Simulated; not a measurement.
# HfH14C4N2O2 in a box: relaxing the atoms and single point, part 2 of 2

Aim: for HfH14C4N2O2 in a box, 2 runs in a chain (relaxing the atoms and single point).

DFT PBE, scalar-relativistic, plane waves, PAW.

## (3) Single point

It takes the final geometry of step 2.

input.yaml

```yaml
crystal:
  lattice:
    - [17.0, 0.0, 0.0]
    - [0.0, 17.0, 0.0]
    - [0.0, 0.0, 17.0]
  atoms:
    - { symbol: Hf, position: [0.5666897592, 0.4963243368, 0.4970844091] }
    - { symbol: O, position: [0.6384777551, 0.5495393047, 0.5692861839] }
    - { symbol: H, position: [0.6573933428, 0.601031821, 0.5835033308] }
    - { symbol: O, position: [0.6241497829, 0.4380695351, 0.4163152651] }
    - { symbol: H, position: [0.6405901626, 0.3870579062, 0.3981269773] }
    - { symbol: "N", position: [0.4949243891, 0.5727087829, 0.4379390312] }
    - { symbol: C, position: [0.5138664525, 0.6034836481, 0.3603431213] }
    - { symbol: H, position: [0.5687343073, 0.5775806064, 0.3379962571] }
    - { symbol: H, position: [0.4669171882, 0.5899821475, 0.3172334191] }
    - { symbol: H, position: [0.5211421992, 0.6682162011, 0.3610191993] }
    - { symbol: C, position: [0.4212634395, 0.6044508885, 0.4674792539] }
    - { symbol: H, position: [0.4236659653, 0.669235987, 0.4739384941] }
    - { symbol: H, position: [0.3716497074, 0.5911783483, 0.4273684695] }
    - { symbol: H, position: [0.4070167239, 0.5793754066, 0.5253410791] }
    - { symbol: "N", position: [0.495927715, 0.4284514532, 0.5662071225] }
    - { symbol: C, position: [0.4351752347, 0.3805887891, 0.5295075953] }
    - { symbol: H, position: [0.4334455744, 0.3902347952, 0.46545279] }
    - { symbol: H, position: [0.4449838522, 0.3169752585, 0.5394800151] }
    - { symbol: H, position: [0.3760355794, 0.3949383164, 0.5526897582] }
    - { symbol: C, position: [0.4989616006, 0.417462076, 0.6509205185] }
    - { symbol: H, position: [0.4425307534, 0.4336826361, 0.6791220441] }
    - { symbol: H, position: [0.5110078277, 0.3554280026, 0.6667529796] }
    - { symbol: H, position: [0.5454506777, 0.4540037528, 0.6768926861] }
scf:
  occupations: { method: gaussian, width: 0.02 }
output:
  core_levels: { shells: { "N": "1s", C: "1s", Hf: "4f", O: "1s" } }
hamiltonian:
  xc: pbe
kpoints:
  mp_grid: { grid: [1, 1, 1] }
```

The run is started by

```sh
> dft run input.yaml --threads 16 --pin off --max-ram 24576MiB --backend cpu --events-out ev --progress --plain --runs-dir out
```

Standard output (excerpt; [...] marks lines left out):

```text
Warning: RAYON_NUM_THREADS=16 ignored (pool sized by the plan → 16); use --threads N
[...]
Pseudopotentials: kind: paw
Pseudopotential: Hf, paw, valence charge 26, recommended cutoff 420 eV (normal), Hf.paw
Pseudopotential: O, paw, valence charge 6, recommended cutoff 420 eV (normal), O.paw
Pseudopotential: H, paw, valence charge 1, recommended cutoff 420 eV (normal), H.paw
Pseudopotential: N, paw, valence charge 5, recommended cutoff 420 eV (normal), N.paw
Pseudopotential: C, paw, valence charge 4, recommended cutoff 420 eV (normal), C.paw
Functional definition: PBE
[...]
Crystal: 23 atoms, lattice volume = 4913.000 Å³
Basis set: ecut = 420 eV, 96105 PW (Γ)
Bands: 62, of which v1, the nominal top of the filled ones, is band 39 counted from 1 (38 counted from 0)
Symmetry: 1 space group operations
Space group: P1 (ITA 1), of the structure as read, at distance tolerance 1.7e-4 Å
k-points: 1
[...]
  C 6              1     1s         290.112     +0.000       288.668    +1.444    15
  C 10             1     1s         290.112     -0.000       288.664    +1.448    15
  N 14             1     1s         402.657     +0.119       401.214    +1.443    15
  C 15             1     1s         290.283     +0.171       288.834    +1.449    14
  C 19             1     1s         290.175     +0.064       288.728    +1.447    14
  the dataset of Hf with a 4f hole: scattering error 0.038 eV; free atom: scalar-relativistic, large and small components
  the two lines of Hf's 4f: 4f5/2 +0.952 eV and 4f7/2 -0.714 eV off its levels, 3 : 4 in strength
  the dataset of O with a 1s hole: scattering error 0.001 eV (0.001 eV in the local channel); free atom: scalar-relativistic, large and small components
  the dataset of N with a 1s hole: scattering error 0.002 eV (0.002 eV in the local channel); free atom: scalar-relativistic, large and small components
  the dataset of C with a 1s hole: scattering error 0.003 eV (0.001 eV in the local channel); free atom: scalar-relativistic, large and small components
```

Wall time 3.6 min (16 threads of Intel Xeon Platinum 8259CL at 2.50GHz (Skylake/Cascade Lake), shared host); peak memory 4.1 GiB.

## (4) Results

This closing draws on all 2 parts.

| step | energy above the lowest (eV) | gap on the mesh (eV) | time |
| --- | --- | --- | --- |
| 2 | 0.000 | 3.73 | 2.5 min |
| 3 | 0.000 | 3.74 | 3.6 min |

These runs have no spin-orbit coupling; with Hf it would split and shift bands.

These are semilocal Kohn-Sham gaps, which aren't the measured quantity. Such gaps usually fall short of the measured ones.
